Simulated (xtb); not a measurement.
# C2H3AgClN (Ag(CNMe)Cl) at GFN0-xTB

What is the vertical singlet–triplet gap of C2H3AgClN (Ag(CNMe)Cl) at GFN0-xTB? 

Program for the calculation: xtb 6.7.1.

18 further runs of the same task are left out: 18 set aside as unsound or not needed.

**1. The system as given**

C2H3AgClN has 8 atoms, charge 0, and is taken as a singlet. As SMILES, `C[N+]#[C-]->[Ag][Cl]`. Geometry: a GFN2-xTB relaxation, a rough one for these elements and not checked as a minimum.

Bond lengths: Ag1–C2 1.982 Å, C2–N3 1.162 Å, N3–C4 1.388 Å, Ag1–Cl8 2.186 Å, C4–H5 1.091 Å, C4–H6 1.091 Å, C4–H7 1.091 Å. Angles: Ag1–C2–N3 179.5°, C2–Ag1–Cl8 179.8°, C2–N3–C4 179.4°, N3–C4–H5 109.4°, N3–C4–H6 109.4°, N3–C4–H7 109.4°, H5–C4–H6 109.5°, H5–C4–H7 109.6°, H6–C4–H7 109.6°.

**2. Energy and gradient at GFN0-xTB**

File coord:

```
$coord
     -0.015136706258      0.019672048957     -5.234182317250  ag
     -0.010865925217      0.010299007379     -1.488008145053  c
      0.008673842912     -0.005593589329      0.708307146032  n
      0.008522664822     -0.015457959699      3.331265904274  c
      0.542408089551      1.852611903538      4.022603309707  h
      1.361850028973     -1.415423764606      4.011472822833  h
     -1.878727918580     -0.491215408835      4.013891672273  h
     -0.016742973464      0.045107762595     -9.365369290078  cl
$end
```

Started as:

```bash
xtb --grad --uhf 0 --json --gfn 0 -- coord > run.log 2> xtb.err
```

Log:

```text
* xtb version 6.7.1
[...]
          :  # basis functions                  38          :
[...]
          :  # electrons                        34          :
[...]
 Zeroth order Hamiltonian       ...        0 min,  0.000 sec ( 12.539%)
[...]
         ::                     SUMMARY                     ::
         :::::::::::::::::::::::::::::::::::::::::::::::::::::
         :: total energy             -17.500821670517 Eh    ::
         :: gradient norm              0.064641210964 Eh/a0 ::
         :: HOMO-LUMO gap              3.607639275441 eV    ::
         ::.................................................::
         :: H0 energy                -17.600696275827 Eh    ::
         :: repulsion energy           0.175281957970 Eh    ::
         :: electrostat energy        -0.051547414585 Eh    ::
         :: -> Gsolv                   0.000000000000 Eh    ::
         ::    -> Gsasa                0.000000000000 Eh    ::
         ::    -> Gshift               0.000000000000 Eh    ::
         :: dispersion energy         -0.001947494564 Eh    ::
         :: short-range corr.         -0.021912443511 Eh    ::
         :: add. restraining           0.000000000000 Eh    ::
         :: total charge               0.000000000000 e     ::
         :::::::::::::::::::::::::::::::::::::::::::::::::::::
[...]
        17        2.0000           -0.3870460             -10.5321 (HOMO)
        18                         -0.2544677              -6.9244 (LUMO)
[...]
     #   Z          covCN         q      C6AA      α(0)
     1  47 ag       1.690     0.061   252.673    32.970
     2   6 c        1.795     0.349    23.901     7.892
     3   7 n        1.822    -0.715    41.821     9.617
     4   6 c        3.684     0.169    20.195     6.508
     5   1 h        0.924     0.093     1.854     2.129
     6   1 h        0.924     0.093     1.853     2.129
     7   1 h        0.924     0.093     1.855     2.130
     8  17 cl       0.805    -0.143   101.536    15.402
[...]
     #   Z sym  total        # sym  WBO       # sym  WBO       # sym  WBO
 ---------------------------------------------------------------------------
     1  47 ag   1.384 --     2 c    0.662     8 cl   0.636
     2   6 c    3.523 --     3 n    2.700     1 ag   0.662
     3   7 n    3.738 --     2 c    2.700     4 c    0.975
     4   6 c    3.928 --     3 n    0.975     6 h    0.963     5 h    0.963
                             7 h    0.963
     5   1 h    0.987 --     4 c    0.963
     6   1 h    0.988 --     4 c    0.963
     7   1 h    0.987 --     4 c    0.963
     8  17 cl   0.665 --     1 ag   0.636
 ---------------------------------------------------------------------------
[...]
          | TOTAL ENERGY              -17.500821670517 Eh   |
          | GRADIENT NORM               0.064641210964 Eh/α |
          | HOMO-LUMO GAP               3.607639275441 eV   |
           -------------------------------------------------
[...]
```

Standard error:

```text
normal termination of xtb
```

Wall time 0.062 s (1 thread of AMD EPYC 7R13 (Zen 3), shared host).

**3. The triplet**

File .CHRG:

```
0
```

File .UHF:

```
2
```

coord is that of step 2.

Started as:

```bash
xtb coord --gfn 0 --grad | tee out.txt
```

Log (excerpt; [...] marks lines left out):

```text
* xtb version 6.7.1
[...]
          :  # basis functions                  38          :
[...]
          :  # electrons                        34          :
[...]
 Zeroth order Hamiltonian       ...        0 min,  0.000 sec ( 12.293%)
[...]
         ::                     SUMMARY                     ::
         :::::::::::::::::::::::::::::::::::::::::::::::::::::
         :: total energy             -17.369678874050 Eh    ::
         :: gradient norm              0.210588747871 Eh/a0 ::
         :: HOMO-LUMO gap              0.000325629606 eV    ::
         ::.................................................::
         :: H0 energy                -17.469553479359 Eh    ::
         :: repulsion energy           0.175281957970 Eh    ::
         :: electrostat energy        -0.051547414585 Eh    ::
         :: -> Gsolv                   0.000000000000 Eh    ::
         ::    -> Gsasa                0.000000000000 Eh    ::
         ::    -> Gshift               0.000000000000 Eh    ::
         :: dispersion energy         -0.001947494564 Eh    ::
         :: short-range corr.         -0.021912443511 Eh    ::
         :: add. restraining           0.000000000000 Eh    ::
         :: total charge               0.000000000000 e     ::
         :::::::::::::::::::::::::::::::::::::::::::::::::::::
[...]
        18        0.5016           -0.2544677              -6.9244 (HOMO)
        19        0.4984           -0.2544558              -6.9241 (LUMO)
[...]
     #   Z sym  total        # sym  WBO       # sym  WBO       # sym  WBO
 ---------------------------------------------------------------------------
     1  47 ag   1.415 --     2 c    0.728     8 cl   0.628
     2   6 c    2.934 --     3 n    2.080     1 ag   0.728
     3   7 n    3.103 --     2 c    2.080     4 c    0.972
     4   6 c    3.927 --     3 n    0.972     6 h    0.964     5 h    0.964
                             7 h    0.964
     5   1 h    0.980 --     4 c    0.964
     6   1 h    0.980 --     4 c    0.964
     7   1 h    0.980 --     4 c    0.964
     8  17 cl   0.661 --     1 ag   0.628
 ---------------------------------------------------------------------------
[...]
          | TOTAL ENERGY              -17.369678874050 Eh   |
          | GRADIENT NORM               0.210588747871 Eh/α |
          | HOMO-LUMO GAP               0.000325629606 eV   |
           -------------------------------------------------
[...]
```

Standard error:

```text
normal termination of xtb
```

It took 0.087 s on 1 thread of AMD EPYC 7R13 (Zen 3), shared host.

**4. What came out**

Level: GFN0-xTB.

| quantity | value |
| --- | --- |
| singlet: total energy | -17.50082 Eh |
| singlet: dipole moment | 14.54 D |
| singlet: HOMO energy | -10.53 eV |
| singlet: LUMO energy | -6.92 eV |
| singlet: HOMO–LUMO gap | 3.61 eV |
| singlet: dispersion energy | -5.11 kJ/mol |
| singlet: largest force on an atom | 2.897 eV/Å |
| singlet: mean polarisability (D4 model) | 78.8 bohr³ |
| triplet: total energy | -17.36968 Eh |
| triplet: dipole moment | 3.32 D |
| triplet: HOMO energy (partly filled) | -6.92 eV |
| triplet: LUMO energy | -6.92 eV |
| triplet: dispersion energy | -5.11 kJ/mol |
| triplet: largest force on an atom | 8.158 eV/Å |
| triplet: mean polarisability (D4 model) | 78.8 bohr³ |
| vertical energy of the triplet above the singlet | 3.569 eV |

The method runs without spin polarisation, so open shells lack the exchange term that lowers high spin: such gaps come out too high and can have the wrong sign. The largest force (singlet) is 2.90 eV/Å: the shape isn't a stationary point for this species at this level. At this shape the triplet lies 3.57 eV (344 kJ/mol) above the singlet.
